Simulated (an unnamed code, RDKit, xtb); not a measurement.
# C2H5BrFGa: which of the isomers drawn lies lowest?

Which of a sample of isomers of C2H5BrFGa is the most stable in the gas at 298.15 K, and what are its properties? The sample is small against all isomers, and the most stable one of this formula need not be in it.

The funnel: GFN2-xTB relaxations, single points with a density functional, relaxations at r2SCAN-D4/def2-SVP, harmonic vibrations (at GFN2-xTB), and a last energy at a higher level. All values are calculated.

2 further runs of the same task are left out: 2 set aside as unsound or not needed.

### 1 Candidates

Isomers were taken from a list of plausible structures; this is a sample, not all of them. That gives 4 candidates.

| label | SMILES | spin |
| --- | --- | --- |
| c408 | [CH3][Ga]([F])[CH2]Br | singlet |
| c661 | [CH3][GaH][C@@H](F)Br | singlet |
| c794 | [CH3][Ga]([Br])[CH2]F | singlet |
| c805 | F[CH2][GaH][CH2]Br | singlet |

Candidates are built by distance geometry, with a force field where one applies, in up to four conformers (letters a to d).

### 2 First filter: tight binding

All 10 starts are relaxed the same way. One of them, c661a (taken from a list of positional isomers, embedded by distance geometry and UFF), in full:

Input file start.xyz:

```xyz
10
c661a
C     -2.043299    -0.206715     0.351970
C      0.384486     0.479024    -1.664769
Br    -0.579117     0.160383    -3.260163
F      1.733221     0.363292    -1.935948
Ga    -0.429479    -0.026183    -0.318146
H     -2.671157    -0.222416    -0.606940
H     -1.832599     0.780420     0.701033
H     -2.584530    -0.857319     1.158494
H     -0.077045    -1.334894    -0.119793
H      0.197233     1.465362    -1.285978
```

The run is started by

```console
$ xtb start.xyz --gfn 2 --opt
```

The log of the run, shortened:

```text
* xtb version 6.7.1
[...]
          :  # basis functions                  37          :
[...]
          :  # electrons                        30          :
[...]
          :  Hamiltonian                  GFN2-xTB          :
[...]
          :  net charge                          0          :
          :  unpaired electrons                  0          :
[...]
   *** convergence criteria satisfied after 15 iterations ***
[...]
   *** GEOMETRY OPTIMIZATION CONVERGED AFTER 23 ITERATIONS ***
[...]
   *** convergence criteria satisfied after 3 iterations ***
[...]
         ::                     SUMMARY                     ::
         :::::::::::::::::::::::::::::::::::::::::::::::::::::
         :: total energy             -16.807656069578 Eh    ::
         :: gradient norm              0.000521561508 Eh/a0 ::
         :: HOMO-LUMO gap              3.891530201412 eV    ::
         ::.................................................::
         :: SCC energy               -16.897803766591 Eh    ::
         :: -> isotropic ES            0.022797638009 Eh    ::
         :: -> anisotropic ES         -0.001713288008 Eh    ::
         :: -> anisotropic XC         -0.010959044687 Eh    ::
         :: -> dispersion             -0.006130249805 Eh    ::
         :: repulsion energy           0.090147697012 Eh    ::
         :: add. restraining           0.000000000000 Eh    ::
         :: total charge               0.000000000000 e     ::
         :::::::::::::::::::::::::::::::::::::::::::::::::::::
[...]
        15        2.0000           -0.4166550             -11.3378 (HOMO)
        16                         -0.2736439              -7.4462 (LUMO)
[...]
     #   Z          covCN         q      C6AA      α(0)
     1   6 C        3.629    -0.152    23.909     7.042
     2   6 C        3.451     0.089    21.405     6.996
     3  35 Br       1.699    -0.068   186.900    22.043
     4   9 F        0.844    -0.178    11.004     3.919
     5  31 Ga       3.400     0.041   217.728    33.090
     6   1 H        0.924     0.084     1.941     2.179
     7   1 H        0.924     0.077     2.010     2.217
     8   1 H        0.924     0.073     2.057     2.243
     9   1 H        0.904    -0.034     3.732     3.022
    10   1 H        0.925     0.068     2.106     2.269
[...]
     #   Z sym  total        # sym  WBO       # sym  WBO       # sym  WBO
 ---------------------------------------------------------------------------
     1   6 C    3.981 --     5 Ga   0.963     8 H    0.935     7 H    0.923
                             6 H    0.921     9 H    0.140
     2   6 C    3.570 --     4 F    0.980    10 H    0.947     3 Br   0.829
                             5 Ga   0.680
     3  35 Br   1.411 --     2 C    0.829     5 Ga   0.484
     4   9 F    1.192 --     2 C    0.980     5 Ga   0.131
     5  31 Ga   3.255 --     1 C    0.963     9 H    0.781     2 C    0.680
                             3 Br   0.484     4 F    0.131
     6   1 H    0.993 --     1 C    0.921
     7   1 H    0.994 --     1 C    0.923
     8   1 H    0.994 --     1 C    0.935
     9   1 H    0.999 --     5 Ga   0.781     1 C    0.140
    10   1 H    0.995 --     2 C    0.947
[...]
molecular dipole:
                 x           y           z       tot (Debye)
 q only:       -0.933       0.392       0.557
   full:       -0.568       0.407       1.477       4.154
molecular quadrupole (traceless):
[...]
          | TOTAL ENERGY              -16.807656069578 Eh   |
          | GRADIENT NORM               0.000521561508 Eh/α |
          | HOMO-LUMO GAP               3.891530201412 eV   |
           -------------------------------------------------
[...]
```

### 3 Distinct minima at GFN2-xTB

10 of the 10 relaxations converged; 3 ended on a minimum already found. 7 distinct structures remain:

| label | start | SMILES after | spin | energy (kcal/mol) | note |
| --- | --- | --- | --- | --- | --- |
| c408a | drawn | [CH3][Ga]([F])[CH2]Br | singlet | 0.0 |  |
| c794c | drawn | [CH3][Ga]([Br])[CH2]F | singlet | 2.2 |  |
| c794b | drawn | [CH3][Ga]([Br])[CH2]F | singlet | 2.3 |  |
| c661a | drawn | [CH3][GaH]1[Br][CH]1[F] ‡ | singlet | 49.5 | bonds changed |
| c805d | drawn | [F][CH2][GaH]1[CH2][Br]1 ‡ | singlet | 51.6 | bonds changed |
| c805a | drawn | [F][CH2][GaH]1[CH2][Br]1 ‡ | singlet | 51.7 | bonds changed |
| c805b | drawn | [F][CH2][GaH]1[CH2][Br]1 ‡ | singlet | 51.9 | bonds changed |

‡ marks the bonded skeleton alone, with all bonds drawn single: no Lewis structure was assigned that passes a check against the bond lengths.

### 4 Screening with a density functional

A choice of the minima (the low ones first, few conformers of a pattern, up to a cap) and the lowest that fell apart get a single point at r2SCAN-D4/def2-SVP on the tight-binding geometry, and one at HF/STO-3G for comparison. The lowest singlets are also tried as triplets at the same geometry (label ending in t). The first, c408a:

Input file input.yaml:

```yaml
crystal:
  periodic: [false, false, false]
  atoms:
    - {symbol: C, position_ang: [-2.309412, 0.280648, 1.122665]}
    - {symbol: C, position_ang: [1.254046, -0.147736, 0.036755]}
    - {symbol: Br, position_ang: [0.395007, 0.657762, -1.515877]}
    - {symbol: F, position_ang: [0.173303, -0.817665, 2.902862]}
    - {symbol: Ga, position_ang: [-0.346637, -0.217516, 1.326200]}
    - {symbol: H, position_ang: [-2.518165, 0.710850, 0.144226]}
    - {symbol: H, position_ang: [-2.565412, 0.994957, 1.906398]}
    - {symbol: H, position_ang: [-2.910235, -0.618705, 1.267480]}
    - {symbol: H, position_ang: [1.657955, -1.109939, -0.279438]}
    - {symbol: H, position_ang: [2.068869, 0.512515, 0.336001]}
basis:
  gaussian:
    orbitals: def2-SVP
hamiltonian:
  xc: r2scan
  dispersion: d4
scf:
  lower_state_search: off
output: {orbitals: {seedname: orbitals}}
```

The run is started by

```console
$ dft run input.yaml --threads 2 --pin off --max-ram 5220MiB --events-out events.jsonl --progress --plain --runs-dir runs
```

The log of the run, shortened:

```text
Warning: RAYON_NUM_THREADS=2 ignored (pool sized by the plan → 2); use --threads N
Functional definition: r2SCAN
  name "r2SCAN"
[...]
1454 factors; their error is unknown
[...]
mean field -127276.23080078 eV, -4677.3152110010 hartree, gradient 5.8e-6 eV, S^2 0.000000; 0 other end points of the search recorded, 0 dependent functions left out
reference -127276.23081221 eV, -4677.3152114211 hartree; 46, 46 occupied and 85, 85 virtual orbitals, 1454 factors
Total energy: -127276.28432470 eV, -4677.3171779688 hartree
Checks for a lower state left out: stability, starts, cluster_reference, orbital_swaps, neighbouring_geometries, increment
```

Wall time 2.6 s (2 threads of Intel Xeon Platinum 8259CL at 2.50GHz (Skylake/Cascade Lake), shared host); peak memory 0.2 GiB.

Relative energies in kcal/mol, each column from its lowest structure that stays in one piece:

| label | SMILES | spin | GFN2-xTB | HF/STO-3G | r2SCAN-D4/def2-SVP |
| --- | --- | --- | --- | --- | --- |
| c408a | [CH3][Ga]([F])[CH2]Br | singlet | 0.0 | 25.6 | 0.0 |
| c794b | [CH3][Ga]([Br])[CH2]F | singlet | 2.3 | 0.0 | 1.2 |
| c794c | [CH3][Ga]([Br])[CH2]F | singlet | 2.2 | 0.1 | 1.9 |
| c661a | [CH3][GaH]1[Br][CH]1[F] ‡ | singlet | 49.5 | 33.8 | 44.2 |
| c794bt | [CH3][Ga]([Br])[CH2]F | triplet | – | – | 100.1 |
| c408at | [CH3][Ga]([F])[CH2]Br | triplet | – | – | 110.2 |

‡ marks the bonded skeleton alone, with all bonds drawn single: no Lewis structure was assigned that passes a check against the bond lengths.

### 5 Refinement at r2SCAN-D4/def2-SVP

3 candidates are relaxed at r2SCAN-D4/def2-SVP (chosen among the lowest in one piece, one conformer a pattern). The first, c408a:

Input file input.yaml:

```yaml
crystal:
  periodic: [false, false, false]
  atoms:
    - symbol: C
      position_ang: [-2.309412, 0.280648, 1.122665]
    - symbol: C
      position_ang: [1.254046, -0.147736, 0.036755]
    - symbol: Br
      position_ang: [0.395007, 0.657762, -1.515877]
    - symbol: F
      position_ang: [0.173303, -0.817665, 2.902862]
    - symbol: Ga
      position_ang: [-0.346637, -0.217516, 1.326200]
    - symbol: H
      position_ang: [-2.518165, 0.710850, 0.144226]
    - symbol: H
      position_ang: [-2.565412, 0.994957, 1.906398]
    - symbol: H
      position_ang: [-2.910235, -0.618705, 1.267480]
    - symbol: H
      position_ang: [1.657955, -1.109939, -0.279438]
    - symbol: H
      position_ang: [2.068869, 0.512515, 0.336001]
basis:
  gaussian: {orbitals: def2-SVP}
scf: {lower_state_search: off}
relax: {f_tol: 0.006}
hamiltonian: {xc: {name: r2SCAN}, dispersion: d4}
```

The run is started by

```console
$ dft run input.yaml --threads 2 --pin off --max-ram 5220MiB --events-out events.jsonl --progress --plain --runs-dir runs
```

The log of the run, shortened:

```text
Warning: RAYON_NUM_THREADS=2 ignored (pool sized by the plan → 2); use --threads N
[...]
Functional definition: r2SCAN
  name "r2SCAN"
[...]
1454 factors; their error is unknown
[...]
mean field -127276.23080067 eV, -4677.3152109967 hartree, gradient 7.2e-6 eV, S^2 0.000000; 0 other end points of the search recorded, 0 dependent functions left out
[...]
reference -127276.23081210 eV, -4677.3152114168 hartree; 46, 46 occupied and 85, 85 virtual orbitals, 1454 factors
relax step   1: F+E_penalty+E_count = -127276.28431315 eV  Δ(F+E_penalty+E_count) = +0.000e0 eV  max|allowed force component| = 1.344e0 eV/Å  Δτ_max = 0.0000 Å  (17 SCF iters, accepted)
[...]
relax step   7: F+E_penalty+E_count = -127276.47873108 eV  Δ(F+E_penalty+E_count) = -4.656e-5 eV  max|allowed force component| = 3.809e-2 eV/Å  Δτ_max = 0.0086 Å  (22 SCF iters, accepted)
[...]
Atom 1 at     1.139246    -0.107208     0.024325 Å, force    -0.003816    -0.000052     0.001709 eV/Å
Atom 2 at     0.572769     0.680130    -1.680881 Å, force     0.000907     0.000166    -0.001350 eV/Å
Atom 3 at     0.165971    -0.826843     2.848089 Å, force    -0.002214     0.000579    -0.002613 eV/Å
Atom 4 at    -0.368605    -0.194721     1.285109 Å, force     0.000943    -0.000688     0.001341 eV/Å
Atom 5 at    -2.499233     0.678744     0.162158 Å, force     0.001423     0.000230    -0.002406 eV/Å
Atom 6 at    -2.510015     0.989106     1.930028 Å, force     0.001190     0.001649     0.002105 eV/Å
Atom 7 at    -2.857100    -0.643043     1.320517 Å, force     0.000546    -0.001261     0.000789 eV/Å
Atom 8 at     1.546142    -1.104323    -0.199780 Å, force     0.000620     0.000483     0.000227 eV/Å
Atom 9 at     1.960858     0.513515     0.410773 Å, force     0.000706     0.000368    -0.000540 eV/Å
Dipole moment:    -0.154041     0.046347    -0.102450 e Å
Checks for a lower state left out: stability, starts, cluster_reference, orbital_swaps, neighbouring_geometries, increment
```

Run time: 27 s. Hardware: 2 threads of Intel Xeon Platinum 8259CL at 2.50GHz (Skylake/Cascade Lake), shared host; peak memory 0.21 GiB.

Energy change by step (eV): 0.0000, -0.1483, -0.1860, -0.1918, -0.1937, -0.1944, -0.1944, -0.1945.

After the run. Bond lengths: C2–Br3 1.962 Å, C1–Ga5 1.941 Å, C2–Ga5 1.967 Å, F4–Ga5 1.769 Å, C1–H6 1.099 Å, C1–H7 1.101 Å, C1–H8 1.101 Å, C2–H9 1.100 Å, C2–H10 1.100 Å. Some angles: Br3–C2–Ga5 110.7°, C1–Ga5–C2 133.4°, C1–Ga5–F4 116.1°, C2–Ga5–F4 110.5°, Br3–C2–H9 107.1°, Br3–C2–H10 107.1°, Ga5–C2–H9 111.9°, Ga5–C2–H10 111.9°, Ga5–C1–H6 111.9°, Ga5–C1–H7 109.4°.

(Continued in part 2 of 2.)
